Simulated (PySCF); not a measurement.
# One shape, several levels: CH6Sn (SnMeH3)

Aim: a comparison of 5 runs (mPWPW91/cc-pVTZ-PP, QCISD(T)/3-21G, QCISD(T)/ccECP-cc-pVTZ, CCSD/cc-pVDZ-PP) of CH6Sn (SnMeH3). 

The results are computed with PySCF 2.14.0.

### Step 1. Starting point

The species is CH6Sn (8 atoms), meant as a singlet with charge 0. SMILES: `[H][Sn]([H])([H])[CH3]`. The shape comes from GFN2-xTB, which is rough for such elements, and wasn't checked as a minimum.

Bond lengths: Sn1–C2 2.146 Å, C2–H3 1.084 Å, C2–H4 1.084 Å, C2–H5 1.084 Å, Sn1–H6 1.658 Å, Sn1–H7 1.658 Å, Sn1–H8 1.658 Å. Some angles: Sn1–C2–H3 110.5°, Sn1–C2–H4 110.5°, Sn1–C2–H5 110.5°, C2–Sn1–H6 111.7°, C2–Sn1–H7 111.6°, C2–Sn1–H8 111.7°, H3–C2–H4 108.4°, H3–C2–H5 108.5°, H4–C2–H5 108.5°, H6–Sn1–H7 107.2°.

### Step 2. Energy and forces at mPWPW91/cc-pVTZ-PP (Coulomb fitting set, core potential) (run 1)

Input file input.py:

```python
# SnMeH3
import pyscf.grad
from pyscf import gto, dft
from pyscf.pbc.tools.pyscf_ase import PySCF, ase_atoms_to_pyscf
from ase import Atoms

atoms = Atoms(['Sn', 'C', 'H', 'H', 'H', 'H', 'H', 'H'], positions=[
    [-0.000920, 0.003050, -0.985350],
    [0.001870, -0.004250, 1.160290],
    [-1.011380, 0.046020, 1.542100],
    [0.553080, 0.847680, 1.541410],
    [0.465660, -0.908820, 1.535730],
    [1.538140, -0.016350, -1.601740],
    [-0.754420, 1.350160, -1.591220],
    [-0.792040, -1.317480, -1.601220],
])

molecule = gto.M(
    atom=ase_atoms_to_pyscf(atoms),
    basis={'default': 'cc-pvtz-pp', 'C': 'cc-pvtz', 'H': 'cc-pvtz'},
    verbose=0,
    spin=0,
    max_memory=1860,
    ecp={'Sn': 'cc-pvtz-pp'},
    charge=0,
)

myscf = dft.RKS(molecule, xc='mpw91,pw91')
myscf = myscf.density_fit(auxbasis='def2-universal-jfit')
atoms.calc = PySCF(method=myscf)

e_ev = atoms.get_potential_energy()
print('energy %.6f eV' % e_ev)
forces = atoms.get_forces()
print('forces (eV/A)')
print(forces.round(5))
print('dipole (e A)', atoms.get_dipole_moment().round(5))
```

Command:

```bash
OMP_NUM_THREADS=1 python input.py
```

Output:

```text
energy -6968.546156 eV
forces (eV/A)
[[-4.8300e-03  8.7000e-04  6.1229e-01]
 [-2.8400e-03  1.0910e-02 -1.9030e-02]
 [-3.5468e-01  1.2420e-02  6.5490e-02]
 [ 1.9609e-01  2.9742e-01  6.9830e-02]
 [ 1.6578e-01 -3.2204e-01  7.3100e-02]
 [ 9.3773e-01 -1.2980e-02 -2.6856e-01]
 [-4.5587e-01  8.1972e-01 -2.6387e-01]
 [-4.8143e-01 -8.0615e-01 -2.7018e-01]]
Dipole moment(X, Y, Z, Debye):  0.00501, -0.00363,  0.85670
dipole (e A) [ 0.00104 -0.00076  0.17836]
```

It took 35 s on 1 thread of Arm Neoverse V1, shared host; peak memory 1.3 GiB.

### Step 3. Energy and forces at mPWPW91/cc-pVTZ-PP (core potential) (run 2)

Input file calc.py:

```python
import pyscf.grad
from pyscf import gto, dft
from pyscf.pbc.tools.pyscf_ase import PySCF, ase_atoms_to_pyscf
from ase import Atoms

atoms = Atoms(['Sn', 'C', 'H', 'H', 'H', 'H', 'H', 'H'], positions=[
    [-0.000920, 0.003050, -0.985350],
    [0.001870, -0.004250, 1.160290],
    [-1.011380, 0.046020, 1.542100],
    [0.553080, 0.847680, 1.541410],
    [0.465660, -0.908820, 1.535730],
    [1.538140, -0.016350, -1.601740],
    [-0.754420, 1.350160, -1.591220],
    [-0.792040, -1.317480, -1.601220],
])

mol = gto.Mole()
mol.atom = ase_atoms_to_pyscf(atoms)
mol.verbose = 0
mol.ecp = {'Sn': 'cc-pvtz-pp'}
mol.max_memory = 1860
mol.basis = {'default': 'cc-pvtz-pp', 'C': 'cc-pvtz', 'H': 'cc-pvtz'}
mol.spin = 0
mol.charge = 0
mol.build()

mf = dft.RKS(mol, xc='mpw91,pw91')
atoms.calc = PySCF(method=mf)

e_ev = atoms.get_potential_energy()
print('energy %.6f eV' % e_ev)
forces = atoms.get_forces()
print('forces (eV/A)')
print(forces.round(5))
print('dipole (e A)', atoms.get_dipole_moment().round(5))
```

Command:

```bash
OMP_NUM_THREADS=1 python calc.py
```

Output:

```text
energy -6968.534898 eV
forces (eV/A)
[[-4.8200e-03  8.7000e-04  6.1309e-01]
 [-2.8400e-03  1.0900e-02 -1.7880e-02]
 [-3.5724e-01  1.2520e-02  6.6130e-02]
 [ 1.9745e-01  2.9959e-01  7.0470e-02]
 [ 1.6699e-01 -3.2431e-01  7.3720e-02]
 [ 9.4076e-01 -1.3040e-02 -2.6984e-01]
 [-4.5733e-01  8.2238e-01 -2.6513e-01]
 [-4.8301e-01 -8.0874e-01 -2.7146e-01]]
Dipole moment(X, Y, Z, Debye):  0.00502, -0.00364,  0.85897
dipole (e A) [ 0.00105 -0.00076  0.17883]
```

Wall time 68 s (1 thread of Arm Neoverse V1, shared host); peak memory 1.8 GiB.

### Step 4. The energy at QCISD(T)/3-21G (run 3)

Input file calc.py:

```python
from pyscf import gto, scf, cc

mol = gto.Mole()
mol.atom = '''
Sn
C 1 2.145654
H 2 1.083966 1 110.53985
H 2 1.083914 3 108.36441 1 121.18121
H 2 1.083653 4 108.45861 3 -117.55825
H 1 1.658016 2 111.74733 5 -62.04683
H 1 1.658176 6 107.18644 2 122.61045
H 1 1.658001 6 107.18795 7 114.73012
'''
mol.basis = '3-21g'
mol.max_memory = 1860
mol.charge = 0
mol.spin = 0
mol.cart = True
mol.verbose = 4
mol.build()

mf = scf.RHF(mol)
mf.kernel()

mycc = cc.QCISD(mf, frozen=19)
mycc.kernel()
e_t = mycc.qcisd_t()
e_final = mycc.e_tot + e_t
print('E = %.10f Eh' % e_final)
```

Command:

```bash
OMP_NUM_THREADS=1 python calc.py
```

Output:

```text
PySCF version 2.14.0

[... 59 lines left out ...]
converged SCF energy = -6037.78409311602
[... 11 lines left out ...]
Init t2, MP2 energy = -6037.93369542942  E_corr(MP2) -0.149602313397147
[... 9 lines left out ...]
QCISD converged
[... 2 lines left out ...]
E = -6037.9705693881 Eh
```

Wall time 1.8 s (1 thread of Arm Neoverse V1, shared host); peak memory 0.13 GiB.

Run 4 isn't shown in full; the table further down has it.

### Step 5. A single-point energy at CCSD/cc-pVDZ-PP (core potential) (run 5)

Input file calc.py:

```python
# SnMeH3
from pyscf import gto, cc

molecule = gto.M(
    atom='''
Sn    -0.001739     0.005764    -1.862042
C      0.003534    -0.008031     2.192630
H     -1.911231     0.086965     2.914147
H      1.045170     1.601883     2.912843
H      0.879970    -1.717421     2.902109
H      2.906663    -0.030897    -3.026850
H     -1.425647     2.551433    -3.006970
H     -1.496739    -2.489676    -3.025867
''',
    max_memory=1860,
    symmetry=True,
    verbose=4,
    ecp={'Sn': 'cc-pvdz-pp'},
    charge=0,
    basis={'default': 'cc-pvdz-pp', 'C': 'cc-pvdz', 'H': 'cc-pvdz'},
    unit='bohr',
)

myscf = molecule.RHF()
myscf.kernel()

mycc = cc.CCSD(myscf, frozen=5)
mycc.kernel()
e_final = mycc.e_tot
print('E = %.10f Eh' % e_final)
```

Command:

```bash
OMP_NUM_THREADS=1 python calc.py
```

Output:

```text
PySCF version 2.14.0

[... 68 lines left out ...]
converged SCF energy = -254.66970993064
[... 12 lines left out ...]
Init t2, MP2 energy = -254.943478011029  E_corr(MP2) -0.273768080389853
[... 9 lines left out ...]
CCSD converged
[... 1 line left out ...]
E = -254.9848105774 Eh
```

Run time: 5.7 s. Hardware: 1 thread of Arm Neoverse V1, shared host; peak memory 0.25 GiB.

### Step 6. All runs side by side

```tsv
run	level	integral approximation	task	energy (Eh)	dipole moment (D) of the reference	HOMO energy (eV)	LUMO energy (eV)	wall time
1	mPWPW91/cc-pVTZ-PP (Coulomb fitting set, core potential)	def2-universal-jfit	gradient	-256.089350	0.86	-7.31	-0.30	35 s
2	mPWPW91/cc-pVTZ-PP (core potential)	none	gradient	-256.088936	0.86	-7.31	-0.30	68 s
3	QCISD(T)/3-21G	none	energy	-6037.970569	0.76	-11.26	3.91	1.8 s
4	QCISD(T)/ccECP-cc-pVTZ (core potential)	none	energy	-12.628800	0.83	-11.31	3.03	2.7 min
5	CCSD/cc-pVDZ-PP (core potential)	none	energy	-254.984811	0.82	-11.24	3.66	5.7 s
```

### Step 7. Results

```
                                          quantity          value
                               run 5: total energy  -254.98481 Eh
       run 5: dipole moment (Hartree–Fock density)         0.82 D
        run 5: HOMO energy (Hartree–Fock orbitals)      -11.24 eV
        run 5: LUMO energy (Hartree–Fock orbitals)        3.66 eV
      run 5: HOMO–LUMO gap (Hartree–Fock orbitals)       14.91 eV
run 5: correlation energy (5 core orbitals frozen)     -315.1 mEh
                              run 5: T1 diagnostic          0.008
```

**Reading.** Some runs of one species differ in core potentials or relativity; totals across that change don't compare. In run 3 relativity is left out where basis or elements ask for it. All runs together took 4.5 min, the longest 2.7 min.
